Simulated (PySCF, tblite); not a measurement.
# C₃H₉Si+: Lewis adducts, part 4 of 4

tblite 0.8.0 and PySCF 2.14.0. Atoms count from 0. The steps go on from the part before.

## Step 29: Relaxing the molecule with GFN2-xTB

This step treats C4H12Si, `C[Si](C)(C)C`.

Job settings and geometry (Å):

```
{"job": {"kind": "relax", "xc": "GFN2-xTB", "basis": "xTB"}, "charge": 0, "multiplicity": 1}
C     -1.440200     1.087400     0.007800
Si    -0.016500    -0.011400     0.034000
C      1.671300     0.697000     0.316600
C     -0.207500    -1.816000    -0.112700
H     -1.231600     2.014000    -0.532400
H     -1.688700     1.404700     1.043600
H     -2.356000     0.621000    -0.410800
H      1.981100     1.196100    -0.627000
H      2.419600    -0.052800     0.581800
H      1.615600     1.501400     1.077600
H      0.677900    -2.310700    -0.539500
H     -1.118500    -2.119900    -0.650200
H     -0.320900    -2.234400     0.950800
C      0.079800    -0.223000     1.968000
H      1.074400    -0.096000     2.485900
H     -0.545100     0.494300     2.635700
H     -0.259800    -1.203400     2.428300
```

What it wrote:

```text
step      E/eV     max force
  0    -443.64887    4.457
  1    -444.41885    3.047
  2    -444.75347    1.721
  3    -444.91948    0.983
  4    -445.04743    0.879
  5    -445.13701    0.888
  6    -445.22388    0.672
  7    -445.31224    0.744
  8    -445.40141    0.642
  9    -445.46170    0.677
 10    -445.50083    0.570
 11    -445.52934    0.512
 12    -445.55952    0.457
 13    -445.60166    0.594
 14    -445.65747    0.606
 15    -445.71359    0.622
 16    -445.75864    0.434
 17    -445.78633    0.318
 18    -445.80048    0.244
 19    -445.80693    0.148
 20    -445.81046    0.138
 21    -445.81322    0.121
 22    -445.81574    0.143
 23    -445.81778    0.118
 24    -445.81902    0.070
 25    -445.81966    0.043
 26    -445.82004    0.040
 27    -445.82037    0.050
 28    -445.82069    0.037
 29    -445.82094    0.035
 30    -445.82119    0.042
 31    -445.82158    0.066
 32    -445.82234    0.090
 33    -445.82375    0.130
 34    -445.82581    0.160
 35    -445.82780    0.128
 36    -445.82907    0.063
 37    -445.82959    0.055
 38    -445.82996    0.045
 39    -445.83038    0.047
 40    -445.83074    0.052
 41    -445.83110    0.050
 42    -445.83151    0.046
 43    -445.83201    0.041
 44    -445.83248    0.043
 45    -445.83284    0.052
 46    -445.83316    0.056
 47    -445.83367    0.063
 48    -445.83470    0.082
 49    -445.83680    0.128
 50    -445.84011    0.183
 51    -445.84423    0.190
 52    -445.83864    0.464
 53    -445.84800    0.137
 54    -445.85041    0.081
 55    -445.85148    0.101
 56    -445.85336    0.224
 57    -445.85506    0.102
 58    -445.85661    0.056
 59    -445.85790    0.069
 60    -445.85926    0.106
 61    -445.86113    0.098
 62    -445.86373    0.079
 63    -445.86503    0.083
 64    -445.86077    0.334
 65    -445.86588    0.078
 66    -445.86629    0.079
 67    -445.86813    0.165
 68    -445.86958    0.106
 69    -445.87236    0.098
 70    -445.87534    0.077
 71    -445.87667    0.100
 72    -445.87750    0.082
 73    -445.87836    0.059
 74    -445.87933    0.071
 75    -445.87978    0.044
 76    -445.88015    0.038
 77    -445.88040    0.039
 78    -445.88067    0.033
 79    -445.88100    0.045
 80    -445.88122    0.027
 81    -445.88135    0.030
 82    -445.88144    0.021
 83    -445.88155    0.024
 84    -445.88166    0.025
 85    -445.88178    0.034
 86    -445.88197    0.045
 87    -445.88230    0.049
 88    -445.88281    0.054
 89    -445.88343    0.055
 90    -445.88402    0.047
 91    -445.88454    0.051
 92    -445.88499    0.052
 93    -445.88547    0.053
 94    -445.88596    0.059
 95    -445.88642    0.060
 96    -445.88653    0.099
 97    -445.88700    0.037
 98    -445.88722    0.033
 99    -445.88760    0.028
100    -445.88786    0.035
101    -445.88825    0.050
102    -445.88863    0.055
103    -445.88905    0.062
104    -445.88951    0.068
105    -445.89035    0.065
106    -445.89156    0.084
107    -445.89294    0.088
108    -445.89417    0.137
109    -445.89551    0.075
110    -445.89671    0.113
111    -445.89798    0.088
112    -445.89912    0.098
113    -445.90058    0.079
114    -445.90122    0.070
115    -445.89316    0.402
116    -445.90178    0.044
117    -445.90207    0.027
118    -445.89945    0.252
119    -445.90246    0.025
120    -445.90271    0.022
121    -445.90166    0.176
122    -445.90304    0.021
123    -445.90322    0.026
124    -445.90326    0.095
125    -445.90358    0.029
126    -445.90370    0.026
127    -445.90407    0.042
128    -445.90425    0.023
129    -445.90443    0.024
130    -445.90462    0.027
131    -445.90492    0.027
132    -445.90508    0.039
133    -445.90489    0.060
134    -445.90521    0.055
135    -445.90529    0.028
136    -445.90538    0.024
137    -445.90556    0.028
138    -445.90570    0.029
139    -445.90592    0.029
140    -445.90615    0.037
141    -445.90651    0.045
142    -445.90688    0.050
143    -445.90723    0.045
144    -445.90752    0.036
145    -445.90778    0.036
146    -445.90802    0.040
147    -445.90832    0.041
148    -445.90865    0.042
149    -445.90898    0.039
150    -445.90926    0.037
151    -445.90945    0.030
152    -445.90958    0.030
153    -445.90969    0.023
154    -445.90986    0.022
155    -445.91013    0.029
156    -445.91028    0.030
157    -445.91050    0.032
158    -445.91069    0.027
159    -445.91085    0.041
160    -445.91093    0.035
161    -445.91106    0.024
162    -445.91117    0.028
163    -445.91130    0.031
164    -445.91147    0.031
165    -445.91166    0.031
166    -445.91185    0.023
167    -445.91203    0.025
168    -445.91213    0.039
169    -445.91218    0.032
170    -445.91227    0.022
171    -445.91231    0.015
172    -445.91236    0.017
173    -445.91240    0.014
174    -445.91245    0.010
```

Relaxation path: (not every step is listed)

| step | energy from step 0 (eV) | largest force (eV/Å) |
| --- | --- | --- |
| 0 | 0.0000 | 4.4567 |
| 1 | -0.7700 | 3.0469 |
| 2 | -1.1046 | 1.7205 |
| 3 | -1.2706 | 0.9831 |
| 4 | -1.3986 | 0.8793 |
| 5 | -1.4881 | 0.8880 |
| 6 | -1.5750 | 0.6716 |
| 7 | -1.6634 | 0.7438 |
| 8 | -1.7525 | 0.6423 |
| 24 | -2.1702 | 0.0704 |
| 40 | -2.1819 | 0.0517 |
| 56 | -2.2045 | 0.2242 |
| 72 | -2.2286 | 0.0820 |
| 88 | -2.2339 | 0.0538 |
| 104 | -2.2406 | 0.0681 |
| 120 | -2.2538 | 0.0221 |
| 136 | -2.2565 | 0.0242 |
| 152 | -2.2607 | 0.0299 |
| 168 | -2.2633 | 0.0390 |
| 169 | -2.2633 | 0.0323 |
| 170 | -2.2634 | 0.0222 |
| 171 | -2.2634 | 0.0152 |
| 172 | -2.2635 | 0.0174 |
| 173 | -2.2635 | 0.0143 |
| 174 | -2.2636 | 0.0103 |

Close pairs (by a distance rule), those that changed most:

| bond | before (Å) | after (Å) | change (Å) |
| --- | --- | --- | --- |
| C0–Si1 | 1.799 | 1.909 | +0.111 |
| Si1–C3 | 1.821 | 1.909 | +0.089 |
| C13–H15 | 1.162 | 1.086 | -0.076 |
| C3–H12 | 1.148 | 1.086 | -0.063 |
| Si1–C2 | 1.852 | 1.909 | +0.057 |
| C13–H16 | 1.135 | 1.086 | -0.049 |
| C13–H14 | 1.129 | 1.086 | -0.043 |
| Si1–C13 | 1.948 | 1.909 | -0.039 |

The end geometry stands in the next job.

## Step 30: Vibrational analysis with GFN2-xTB

Job settings and geometry (Å):

```
{"job": {"kind": "ir", "xc": "GFN2-xTB", "basis": "xTB"}, "charge": 0, "multiplicity": 1}
C     -1.489341     0.992355     0.113120
Si     0.016686    -0.062958     0.626280
C      1.619428     0.838090     0.113781
C     -0.061743    -1.763747    -0.237630
H     -1.509129     1.158214    -0.959751
H     -1.469879     1.966594     0.592564
H     -2.424169     0.512088     0.386579
H      1.657899     0.995042    -0.959906
H      2.500550     0.268271     0.392785
H      1.696605     1.811139     0.589297
H      0.778995    -2.389378     0.045859
H     -0.041645    -1.661337    -1.318339
H     -0.969490    -2.299467     0.023277
C      0.008074    -0.314901     2.518290
H      0.869180    -0.891133     2.843069
H      0.034070     0.635398     3.043434
H     -0.881297    -0.845790     2.844712
```

What it wrote:

```text
mode    cm-1     km/mol
  1      84.5      0.00
  2     105.4      0.00
  3     109.4      0.00
  4     113.3      0.00
  5     155.6      0.00
  6     156.8      0.00
  7     201.3      7.15
  8     201.5      7.08
  9     202.2      7.20
 10     604.7      0.00
 11     728.8     11.03
 12     729.0     10.93
 13     730.1     10.94
 14     777.3      0.00
 15     777.6      0.01
 16     777.9      0.01
 17     803.2      0.01
 18     803.8      0.01
 19     877.0    278.19
 20     877.1    279.11
 21     877.6    278.10
 22    1374.7     14.88
 23    1374.8     14.88
 24    1375.0     14.85
 25    1379.7      0.01
 26    1487.0      0.00
 27    1487.1      0.00
 28    1487.3      0.00
 29    1490.4      0.00
 30    1490.6      0.00
 31    1495.4      0.22
 32    1495.6      0.23
 33    1495.7      0.23
 34    3038.3      5.06
 35    3038.6      2.31
 36    3038.9      8.94
 37    3040.7     16.12
 38    3041.0     11.94
 39    3041.1     26.43
 40    3041.4     24.38
 41    3041.9      2.50
 42    3043.1      4.23
 43    3048.5     85.49
 44    3048.8     87.82
 45    3049.3     98.15
ZPE 386.626  H(298)-E 414.860  G(298)-E 298.596 kJ/mol  S 389.95 J/(mol K)
```

The strongest bands and the atoms that carry them (share of the mass-weighted mode):

| cm⁻¹ | km/mol | atoms |
| --- | --- | --- |
| 877 | 278.2 | Si1 23 %, H14 12 %, H10 11 % |
| 877 | 279.1 | Si1 23 %, H4 12 %, H7 12 % |
| 878 | 278.1 | Si1 23 % |
| 3041 | 26.4 | H7 42 %, H4 13 %, H16 11 % |
| 3041 | 24.4 | H4 24 %, H11 22 %, H14 21 % |
| 3048 | 85.5 | H12 18 %, H8 17 %, H9 16 %, H7 15 % |
| 3049 | 87.8 | H11 31 %, H15 13 %, H9 11 %, H10 10 % |
| 3049 | 98.2 | H10 26 %, H14 19 %, H4 18 %, H8 10 % |

## Step 31: Geometry optimisation at PBE0-D3(BJ)/def2-SVP

This step treats C₄H₁₂Si, `C[Si](C)(C)C`.

The job, as its differences from that of step 30:

```diff
@@ -1,2 +1,2 @@
-{"job": {"kind": "ir", "xc": "GFN2-xTB", "basis": "xTB"}, "charge": 0, "multiplicity": 1}
+{"job": {"xc": "PBE0", "basis": "def2-SVP", "d3": "d3bj", "grid": 1, "kind": "geom"}, "charge": 0, "multiplicity": 1}
 C     -1.489341     0.992355     0.113120
```

What it wrote:

```text
step   0  E = -448.66611537  max force = 0.017221
step   1  E = -448.66892656  max force = 0.001274
step   2  E = -448.66895853  max force = 0.000348
step   3  E = -448.66896018  max force = 0.000221
optimisation converged
```

Run time: 23 s. Hardware: 1 thread of Arm Neoverse V2, shared host.

Step by step:

| step | energy from step 0 (eV) | largest force component (eV/Å) |
| --- | --- | --- |
| 0 | 0.0000 | 0.8855 |
| 1 | -0.0765 | 0.0655 |
| 2 | -0.0774 | 0.0179 |
| 3 | -0.0774 | 0.0114 |

Distances of close pairs at the start and the end, largest changes first:

| bond | before (Å) | after (Å) | change (Å) |
| --- | --- | --- | --- |
| C0–Si1 | 1.909 | 1.884 | -0.025 |
| Si1–C3 | 1.909 | 1.884 | -0.025 |
| Si1–C13 | 1.909 | 1.884 | -0.024 |
| Si1–C2 | 1.909 | 1.884 | -0.024 |
| C3–H10 | 1.086 | 1.102 | +0.016 |
| C2–H7 | 1.086 | 1.102 | +0.016 |
| C2–H9 | 1.086 | 1.102 | +0.016 |
| C2–H8 | 1.086 | 1.102 | +0.016 |

The final coordinates are the input of the step that follows.

| at the end point | value |
| --- | --- |
| point group (found at 0.08 Å tolerance) | Td (approximate: the rotational constants differ) |
| rotational constants (GHz, main isotopes) | 3.081, 3.081, 3.077 |
| dipole moment (D) | 0.00 |

## Step 32: Harmonic vibrations (C4H12Si): PBE0-D3(BJ)/def2-SVP

Job settings and geometry (Å):

```
{"job": {"xc": "PBE0", "basis": "def2-SVP", "d3": "d3bj", "grid": 2, "kind": "hessian"}, "charge": 0, "multiplicity": 1}
C     -1.464592     0.983447     0.122724
Si     0.020092    -0.062063     0.626012
C      1.610280     0.827508     0.145757
C     -0.058583    -1.727098    -0.252785
H     -1.481720     1.151398    -0.965919
H     -1.441174     1.968928     0.614541
H     -2.409747     0.491032     0.401650
H      1.657514     0.995650    -0.941986
H      2.496821     0.240410     0.433799
H      1.681495     1.809045     0.640895
H      0.796984    -2.362759     0.025857
H     -0.041911    -1.601930    -1.347113
H     -0.980123    -2.270883     0.009344
C     -0.008379    -0.331694     2.490679
H      0.856701    -0.929946     2.818428
H      0.023286     0.628264     3.030196
H     -0.921819    -0.862617     2.802663
```

What it wrote:

```text
coarse grid: 13408 points
cycle   1  E = -448.5344249046  dE = -4.253e-02  |g| = 5.294e-01  |ddm| = 3.735e+00
cycle   2  E = -448.5226182909  dE =  1.181e-02  |g| = 5.686e-01  |ddm| = 1.100e+00
cycle   3  E = -448.6105511366  dE = -8.793e-02  |g| = 1.166e-02  |ddm| = 5.609e-01
cycle   4  E = -448.6105784149  dE = -2.728e-05  |g| = 7.960e-03  |ddm| = 3.070e-02
cycle   5  E = -448.6105975518  dE = -1.914e-05  |g| = 3.069e-04  |ddm| = 1.133e-02
cycle   6  E = -448.6105975827  dE = -3.096e-08  |g| = 4.345e-05  |ddm| = 6.604e-04
final grid: 121224 points
cycle   7  E = -448.6689818704  dE = -2.294e-05  |g| = 7.914e-03  |ddm| = 2.427e-02
cycle   8  E = -448.6689786905  dE =  3.180e-06  |g| = 8.691e-03  |ddm| = 1.529e-02
cycle   9  E = -448.6689985919  dE = -1.990e-05  |g| = 1.251e-04  |ddm| = 8.052e-03
cycle  10  E = -448.6689985952  dE = -3.272e-09  |g| = 7.387e-05  |ddm| = 3.021e-04
cycle  11  E = -448.6689985968  dE = -1.669e-09  |g| = 4.714e-06  |ddm| = 1.045e-04
cycle  12  E = -448.6689985968  dE = -7.958e-12  |g| = 2.126e-06  |ddm| = 9.036e-06
converged SCF energy = -448.6689985968

mode    cm-1
  1     145.2
  2     168.7
  3     169.1
  4     169.4
  5     183.9
  6     184.3
  7     229.0
  8     229.2
  9     229.2
 10     592.6
 11     667.7
 12     667.7
 13     667.9
 14     699.2
 15     699.7
 16     699.7
 17     817.5
 18     817.9
 19     876.6
 20     876.6
 21     876.7
 22    1258.1
 23    1258.1
 24    1258.2
 25    1269.9
 26    1423.1
 27    1423.2
 28    1423.2
 29    1427.5
 30    1427.6
 31    1442.8
 32    1442.9
 33    1442.9
 34    3050.9
 35    3051.0
 36    3051.0
 37    3052.4
 38    3154.0
 39    3154.2
 40    3154.6
 41    3154.8
 42    3154.9
 43    3155.9
 44    3156.0
 45    3156.2
ZPE 386.462  H(298)-E 413.485  G(298)-E 307.474 kJ/mol  S 355.56 J/(mol K)
```

Run time: 6.5 min. Hardware: 1 thread of Arm Neoverse V2, shared host; peak memory 1.9 GiB.

Zero-point energy 386.46 kJ/mol (xTB gave 386.63).

## Step 33: Single point (C4H12Si): wB97X-D3(BJ)/ma-def2-TZVP

Geometry: PBE0-D3(BJ)/def2-SVP.

The job, as its differences from that of step 32:

```diff
@@ -1,2 +1,2 @@
-{"job": {"xc": "PBE0", "basis": "def2-SVP", "d3": "d3bj", "grid": 2, "kind": "hessian"}, "charge": 0, "multiplicity": 1}
+{"job": {"kind": "sp", "xc": "wB97X", "basis": "ma-def2-TZVP", "d3": "d3bj", "grid": 2}, "charge": 0, "multiplicity": 1}
 C     -1.464592     0.983447     0.122724
```

What it wrote:

```text
coarse grid: 13408 points
cycle   1  E = -449.3775308865  dE =  1.354e-01  |g| = 3.378e-01  |ddm| = 2.764e+00
cycle   2  E = -449.3986343788  dE = -2.110e-02  |g| = 2.001e-01  |ddm| = 5.429e-01
cycle   3  E = -449.4077336934  dE = -9.099e-03  |g| = 2.619e-02  |ddm| = 1.365e-01
cycle   4  E = -449.4079839448  dE = -2.503e-04  |g| = 3.691e-03  |ddm| = 3.948e-02
cycle   5  E = -449.4079877815  dE = -3.837e-06  |g| = 1.235e-03  |ddm| = 8.787e-03
final grid: 121224 points
cycle   6  E = -449.3938002028  dE = -4.586e-05  |g| = 3.374e-03  |ddm| = 5.458e-02
cycle   7  E = -449.3938018844  dE = -1.682e-06  |g| = 2.088e-03  |ddm| = 4.882e-03
cycle   8  E = -449.3938028505  dE = -9.661e-07  |g| = 2.070e-04  |ddm| = 1.394e-03
cycle   9  E = -449.3938028680  dE = -1.752e-08  |g| = 6.155e-05  |ddm| = 5.034e-04
cycle  10  E = -449.3938028691  dE = -1.026e-09  |g| = 1.092e-05  |ddm| = 1.098e-04
converged SCF energy = -449.3938028691
```

It took 12 s on 1 thread of Arm Neoverse V2, shared host; peak memory 1.1 GiB.

## Step 34: Single point (CH₃−): wB97X-D3(BJ)/ma-def2-TZVP

Geometry: PBE0-D3(BJ)/def2-SVP.

Job settings and geometry (Å):

```
{"job": {"kind": "sp", "xc": "wB97X", "basis": "ma-def2-TZVP", "d3": "d3bj", "grid": 2}, "charge": -1, "multiplicity": 1}
C      0.012388     0.009096     0.389627
H      0.983553     0.201593    -0.166310
H     -0.313105    -0.950109    -0.123410
H     -0.662452     0.749003    -0.145526
```

What it wrote:

```text
coarse grid: 2952 points
cycle   1  E = -39.7999689097  dE = -2.066e-01  |g| = 4.433e-01  |ddm| = 1.107e+00
cycle   2  E = -39.8153543632  dE = -1.539e-02  |g| = 4.636e-01  |ddm| = 8.425e-01
cycle   3  E = -39.8750097220  dE = -5.966e-02  |g| = 2.430e-02  |ddm| = 3.916e-01
cycle   4  E = -39.8753596905  dE = -3.500e-04  |g| = 1.079e-02  |ddm| = 4.815e-02
cycle   5  E = -39.8754589180  dE = -9.923e-05  |g| = 2.705e-03  |ddm| = 3.507e-02
cycle   6  E = -39.8754739830  dE = -1.507e-05  |g| = 8.489e-04  |ddm| = 1.927e-02
cycle   7  E = -39.8754765346  dE = -2.552e-06  |g| = 2.489e-04  |ddm| = 1.044e-02
final grid: 27328 points
cycle   8  E = -39.8720019062  dE = -7.132e-06  |g| = 1.232e-03  |ddm| = 1.088e-02
cycle   9  E = -39.8720022472  dE = -3.410e-07  |g| = 1.082e-03  |ddm| = 2.194e-03
cycle  10  E = -39.8720025754  dE = -3.281e-07  |g| = 1.659e-04  |ddm| = 9.161e-04
cycle  11  E = -39.8720026363  dE = -6.096e-08  |g| = 7.913e-05  |ddm| = 8.595e-04
cycle  12  E = -39.8720026572  dE = -2.088e-08  |g| = 2.608e-05  |ddm| = 7.157e-04
cycle  13  E = -39.8720026599  dE = -2.688e-09  |g| = 6.198e-06  |ddm| = 3.200e-04
converged SCF energy = -39.8720026599
```

Wall time 0.31 s (1 thread of Arm Neoverse V2, shared host).

## Step 35: Lewis adducts: wB97X-D3(BJ)/ma-def2-TZVP

This step combines the energies above: geometries from PBE0-D3(BJ)/def2-SVP, zero-point and thermal terms from PBE0-D3(BJ)/def2-SVP.

Job settings and geometry (Å):

```
{"job": {"kind": "la", "atoms": [1], "partners": ["H-", "F-", "OH-", "CH3-"], "geom": {"xc": "PBE0", "basis": "def2-SVP", "d3": "d3bj", "grid": 1}, "hess": 1, "level": {"xc": "wB97X", "basis": "ma-def2-TZVP", "d3": "d3bj"}}, "charge": 1, "multiplicity": 1}
C     -1.456491     1.093502     0.013043
Si    -0.005754    -0.020045     0.056998
C      1.653819     0.704589     0.313416
C     -0.205021    -1.830592    -0.092127
H     -1.228401     2.017885    -0.543778
H     -1.677705     1.406385     1.052421
H     -2.356417     0.615130    -0.399772
H      1.969693     1.187129    -0.631983
H      2.410544    -0.045930     0.582999
H      1.624949     1.504123     1.072287
H      0.684820    -2.306683    -0.532611
H     -1.110024    -2.113172    -0.650111
H     -0.309740    -2.236735     0.934183
```

Output (the driver's rows laid out field by field):

```text
Lewis adducts, wB97X-D3(BJ)/ma-def2-TZVP // PBE0-D3(BJ)/def2-SVP

row 1
  formula                 C3H10Si
  charge                  0
  multiplicity            1
  smiles                  C[SiH](C)C
  kept                    yes
  pieces                  1
  point_group             C3v
  partner                 H-
  start_atom              1
  bound_to                1 Si 1.501
  nearest                 1 Si 1.501
  parent_bonds_kept       yes
  electronic              920.22
  enthalpy                901.21
  free_energy             862.23
  partner_charge          -0.169

row 2
  formula                 C3H9FSi
  charge                  0
  multiplicity            1
  smiles                  C[Si](C)(C)F
  kept                    yes
  pieces                  1
  point_group             C3v
  partner                 F-
  start_atom              1
  bound_to                1 Si 1.641
  nearest                 1 Si 1.641
  parent_bonds_kept       yes
  electronic              933.78
  enthalpy                926.64
  free_energy             882.98
  partner_charge          -0.557

row 3
  formula                 C3H10OSi
  charge                  0
  multiplicity            1
  smiles                  C[Si](C)(C)O
  kept                    yes
  pieces                  1
  point_group             Cs
  partner                 OH-
  start_atom              1
  bound_to                1 Si 1.68
  nearest                 1 Si 1.68
  parent_bonds_kept       yes
  electronic              984.33
  enthalpy                969.91
  free_energy             923.79
  partner_charge          -0.453

row 4
  formula                 C4H12Si
  charge                  0
  multiplicity            1
  smiles                  C[Si](C)(C)C
  kept                    yes
  pieces                  1
  point_group             Td
  partner                 CH3-
  start_atom              1
  bound_to                1 Si 1.884
  nearest                 1 Si 1.884
  parent_bonds_kept       yes
  electronic              1017.54
  enthalpy                996.13
  free_energy             939.22
  partner_charge          -0.293
```

Wall time 29 min (1 thread of Arm Neoverse V2, shared host).

Some single points behind these values are not shown above.

Energy given off on binding (kJ/mol, gas phase, 298 K for the thermal columns):

| partner | nearest atom | electronic | enthalpy | free energy |
| --- | --- | --- | --- | --- |
| H- | Si1, 1.50 Å | 920.2 | 901.2 | 862.2 |
| F- | Si1, 1.64 Å | 933.8 | 926.6 | 883.0 |
| OH- | Si1, 1.68 Å | 984.3 | 969.9 | 923.8 |
| CH3- | Si1, 1.88 Å | 1017.5 | 996.1 | 939.2 |

## Step 36: What came out

What follows sums up all 4 parts.

| quantity | value |
| --- | --- |
| strongest single infrared mode (GFN2-xTB) | 890 cm⁻¹, 254 km/mol |
| zero-point energy (GFN2-xTB) | 67.7 kcal/mol |
| point group | C1 |
| rotational constants (main isotopes) | 5.71, 5.56, 2.97 GHz |
| binding enthalpy (−ΔH), H- (wB97X-D3(BJ)/ma-def2-TZVP) | 901.2 kJ/mol |
| binding enthalpy (−ΔH), F- (wB97X-D3(BJ)/ma-def2-TZVP) | 926.6 kJ/mol |
| binding enthalpy (−ΔH), OH- (wB97X-D3(BJ)/ma-def2-TZVP) | 969.9 kJ/mol |
| binding enthalpy (−ΔH), CH3- (wB97X-D3(BJ)/ma-def2-TZVP) | 996.1 kJ/mol |

In words: The lowest mode is imaginary (48i cm⁻¹), so the xTB geometry is not a minimum: the zero-point energy counts the real modes alone, and all values at this geometry belong to a saddle point. Unscaled tight-binding wavenumbers are off by several per cent, some by more. Its intensities can rank the bands wrongly. Over 5 steps the energy fell by 0.129 eV; of the close pairs, Si1–C3 changed most, 1.879 to 1.827 Å (PBE0/def2-SVP). At wB97X-D3(BJ)/ma-def2-TZVP the binding enthalpy (−ΔH) runs from 901.2 kJ/mol (H-) to 996.1 kJ/mol (CH3-).
